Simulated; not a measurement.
# FGeH3: molecular dynamics, part 2 of 2

The plan is to follow the molecule's vibrations and see whether its bonds hold. The start is relaxed first. Runs: 166 steps of 1 fs under a Langevin thermostat at 300 K; 166 steps of 0.25 fs under a Nosé-Hoover thermostat at 2000 K; 40 steps of 2 fs under a Nosé-Hoover thermostat at 1500 K. SMILES of the start: [F][GeH3].

RKS PBE/def2-SVP. The steps go on from the part before.

**11. Run 3**

40 steps of 2 fs under a Nosé-Hoover thermostat at 1500 K, starting from the last frame of an earlier run, with new velocities.

File input.yaml:

```yaml
crystal:
  periodic: [false, false, false]
  atoms:
    - { symbol: Ge, position_ang: [-0.00574, -0.0037, -0.062789] }
    - { symbol: F, position_ang: [0.018382, 0.008686, 1.714243] }
    - { symbol: H, position_ang: [1.541638, 0.069409, -0.341525] }
    - { symbol: H, position_ang: [-0.770835, 1.351902, -0.459669] }
    - { symbol: H, position_ang: [-0.676017, -1.318431, -0.732151] }
basis:
  gaussian: { orbitals: def2-SVP }
hamiltonian:
  xc: pbe
md:
  timestep: 2.0
  n_steps: 40
  ensemble: nvt_nose_hoover
  temperature: 1500.0
  initial_velocities: maxwell_boltzmann
  seed: 760163
  nose_hoover: { tau: 50.0, chain_length: 5 }
```

The run is started by

```console
$ dft run input.yaml --threads 1 --pin off --max-ram 2048MiB --backend cpu --events-out ev --progress --plain --runs-dir out
```

The log of the run, cut to the lines that bear on the results:

```text
Warning: RAYON_NUM_THREADS=1 ignored (pool sized by the plan → 1); use --threads N
[...]
Functional definition: PBE
[...]
673 factors; their error is unknown
[...]
mean field -59263.63487283 eV, -2177.8984112419 hartree, gradient 1.6e-5 eV, S^2 0.000000; 0 other end points of the search recorded, 0 dependent functions left out
[...]
reference -59263.63490114 eV, -2177.8984122825 hartree; 22, 22 occupied and 39, 39 virtual orbitals, 673 factors
md step     0: t =     0.00 fs  T =  1500.0 K  F+E_penalty+E_count = -59263.63487283 eV  E_kin = 0.581670 eV  conserved = -59263.05320283 eV  (23 SCF iters)
[...]
md step    10: t =    20.00 fs  T =   790.1 K  F+E_penalty+E_count = -59263.31213605 eV  E_kin = 0.306402 eV  conserved = -59263.02391731 eV  (24 SCF iters)
[...]
md step    20: t =    40.00 fs  T =  1516.2 K  F+E_penalty+E_count = -59263.53079604 eV  E_kin = 0.587949 eV  conserved = -59263.03952269 eV  (23 SCF iters)
[...]
md step    30: t =    60.00 fs  T =  2097.6 K  F+E_penalty+E_count = -59263.58546780 eV  E_kin = 0.813395 eV  conserved = -59263.03414877 eV  (22 SCF iters)
[...]
md step    39: t =    78.00 fs  T =  1684.3 K  F+E_penalty+E_count = -59263.14839388 eV  E_kin = 0.653126 eV  conserved = -59262.98678622 eV  (23 SCF iters)
[...]
md step    40: t =    80.00 fs  T =  2347.0 K  F+E_penalty+E_count = -59263.42609608 eV  E_kin = 0.910120 eV  conserved = -59263.04916860 eV  (24 SCF iters)
Total energy: -59263.42612409 eV, -2177.8907398674 hartree
Atom 0 at     0.010891     0.012404    -0.065440 Å, force    -3.081048    -0.272256     0.957829 eV/Å
Atom 1 at    -0.023961    -0.036572     1.712370 Å, force     0.487121     0.443079    -0.230224 eV/Å
Atom 2 at     1.363708    -0.134754    -0.633804 Å, force     1.373327     0.245730    -0.414315 eV/Å
Atom 3 at    -0.928731     1.328430    -0.463372 Å, force     1.025179    -1.155861     0.178657 eV/Å
Atom 4 at    -0.740477    -1.398117    -0.209814 Å, force     0.195421     0.739308    -0.491947 eV/Å
Dipole moment:     0.099858     0.072087    -0.452140 e Å
```

Wall time 36 s (1 thread of Arm Neoverse V2, shared host); peak memory 0.099 GiB.

**12. The trajectory**

One step in 2; energies are changes from step 0:

```csv
time (fs),T (K),potential energy change (meV/atom),conserved energy change (meV/atom)
0.0,1500,0.0,0.00
4.0,918,50.6,5.41
8.0,1053,36.0,0.87
12.0,372,97.4,8.94
16.0,1050,37.6,0.66
20.0,790,64.5,5.86
24.0,1421,12.4,0.07
28.0,589,87.7,8.14
32.0,953,54.9,1.21
36.0,791,75.3,5.94
40.0,1516,20.8,2.74
44.0,1255,48.8,3.38
48.0,813,86.6,2.16
52.0,376,129.4,7.74
56.0,1233,65.1,4.87
60.0,2098,9.9,3.81
64.0,2022,29.9,2.43
68.0,746,145.5,8.86
72.0,551,164.7,8.44
76.0,1530,89.9,0.79
80.0,2347,41.8,0.81
```

time (fs), T (K) and a bar:
```
      0.0       1500 #################
      4.0        918 ########
      6.0        987 #########
     10.0        701 #####
     14.0        799 ######
     18.0        826 #######
     20.0        790 ######
     24.0       1421 ################
     28.0        589 ###
     32.0        953 #########
     34.0        804 #######
     38.0       1111 ###########
     42.0       1658 ####################
     46.0        848 #######
     48.0        813 #######
     52.0        376 
     56.0       1233 #############
     60.0       2098 ##########################
     62.0       2160 ###########################
     66.0       1387 ###############
     70.0        485 ##
     74.0       1037 ##########
     76.0       1530 ##################
     80.0       2347 ##############################
```

**13. Positions and forces**

Extended XYZ, with forces in eV/Å:

```xyz
5
time_fs=10.0 T=701 dE=0.3238
Ge    0.004   -0.001   -0.063   -0.743   -0.492    1.296
F     0.000   -0.013    1.686    0.137    0.270    0.820
H     1.429    0.282   -0.349    1.236   -0.454   -0.696
H    -0.729    1.203   -0.483   -0.876    1.330   -0.573
H    -0.947   -1.186   -0.162    0.246   -0.655   -0.847
5
time_fs=20.0 T=790 dE=0.3227
Ge    0.005    0.005   -0.055    0.352    0.369   -1.738
F    -0.012   -0.022    1.690    0.409    0.489    0.476
H     1.596    0.057   -0.781   -1.834   -0.158    1.083
H    -0.857    1.278   -0.658    0.721   -0.837    0.635
H    -0.835   -1.310   -0.223    0.353    0.136   -0.456
5
time_fs=30.0 T=727 dE=0.3615
Ge    0.002    0.008   -0.058   -1.939   -0.834    0.105
F    -0.005   -0.010    1.716    0.132    0.011   -0.513
H     1.267   -0.262   -0.700    2.513    0.499   -0.389
H    -0.802    1.230   -0.554    0.068    0.025    0.187
H    -0.489   -1.369   -0.674   -0.773    0.298    0.610
5
time_fs=40.0 T=1516 dE=0.1041
Ge   -0.005   -0.002   -0.065    2.519   -0.324    0.711
F     0.009    0.005    1.720   -0.202   -0.359   -0.540
H     1.648   -0.050   -0.412   -1.676    0.169    0.159
H    -0.717    1.280   -0.349   -0.388    0.858   -0.446
H    -0.670   -1.220   -0.708   -0.254   -0.343    0.116
5
time_fs=50.0 T=551 dE=0.5626
Ge   -0.002   -0.012   -0.068    0.456    3.091    1.040
F     0.012    0.004    1.702   -0.422   -0.439    0.150
H     1.586    0.421   -0.082   -0.969   -1.063   -0.875
H    -0.681    1.492   -0.368    0.348   -1.395   -0.087
H    -0.992   -1.120   -0.519    0.587   -0.194   -0.228
5
time_fs=60.0 T=2098 dE=0.0494
Ge    0.004    0.003   -0.056   -1.569   -0.969    0.048
F    -0.004   -0.019    1.690   -0.028    0.129    0.405
H     1.393    0.131   -0.483    1.744   -0.268   -0.454
H    -0.673    1.217   -0.614   -0.637    0.941   -0.077
H    -0.868   -1.235   -0.489    0.490    0.167    0.079
5
time_fs=70.0 T=485 dE=0.8351
Ge    0.005    0.020   -0.049    1.225   -2.121   -2.458
F    -0.023   -0.039    1.696    0.389    0.498    0.224
H     1.413   -0.501   -1.031   -0.929    1.475    1.609
H    -0.828    1.154   -0.703    0.196    0.189    0.411
H    -0.499   -1.388   -0.440   -0.881   -0.041    0.213
5
time_fs=80.0 T=2347 dE=0.2088
Ge    0.011    0.012   -0.065   -3.081   -0.272    0.958
F    -0.024   -0.037    1.712    0.487    0.443   -0.230
H     1.364   -0.135   -0.634    1.373    0.246   -0.414
H    -0.929    1.328   -0.463    1.025   -1.156    0.179
H    -0.741   -1.398   -0.210    0.195    0.739   -0.492
```

Reading of run 3. Against a set 1500 K the second half averages 1274 K with a spread of 598 K. The conserved energy strays from its start by at most 13.28 meV/atom, 15 % of the mean kinetic energy, which is poor: the step of 2 fs is too long for the fastest motion. No bond forms or breaks.

**14. What came out**

What follows sums up all 2 parts.

```
                                     quantity                                    value
                      relaxation of the start                  3 moves, 0.114 eV lower
                                run 1: length                        166 steps of 1 fs
      run 1: temperature, first and last step                            240 and 261 K
              run 1: temperature, second half            mean 247 K, from 129 to 395 K
         run 1: potential energy, second half  +18 meV/atom from this run's first step
                run 1: bonds formed or broken                                        0
                                run 2: length                     166 steps of 0.25 fs
      run 2: temperature, first and last step                          2000 and 1662 K
              run 2: temperature, second half          mean 1017 K, from 316 to 1662 K
         run 2: potential energy, second half  +77 meV/atom from this run's first step
run 2: largest change of the conserved energy                            0.15 meV/atom
                run 2: bonds formed or broken                                        0
                                run 3: length                         40 steps of 2 fs
      run 3: temperature, first and last step                          1500 and 2347 K
              run 3: temperature, second half          mean 1274 K, from 376 to 2347 K
         run 3: potential energy, second half  +80 meV/atom from this run's first step
run 3: largest change of the conserved energy                           13.28 meV/atom
                run 3: bonds formed or broken                                        0
```

Mean temperatures of the second halves: 247 K, 1017 K, 1274 K. No bond formed or broke in any run. 80 fs on 5 atoms is far too short and small for converged averages. The nuclei move classically, without zero-point motion, which matters most for hydrogen.
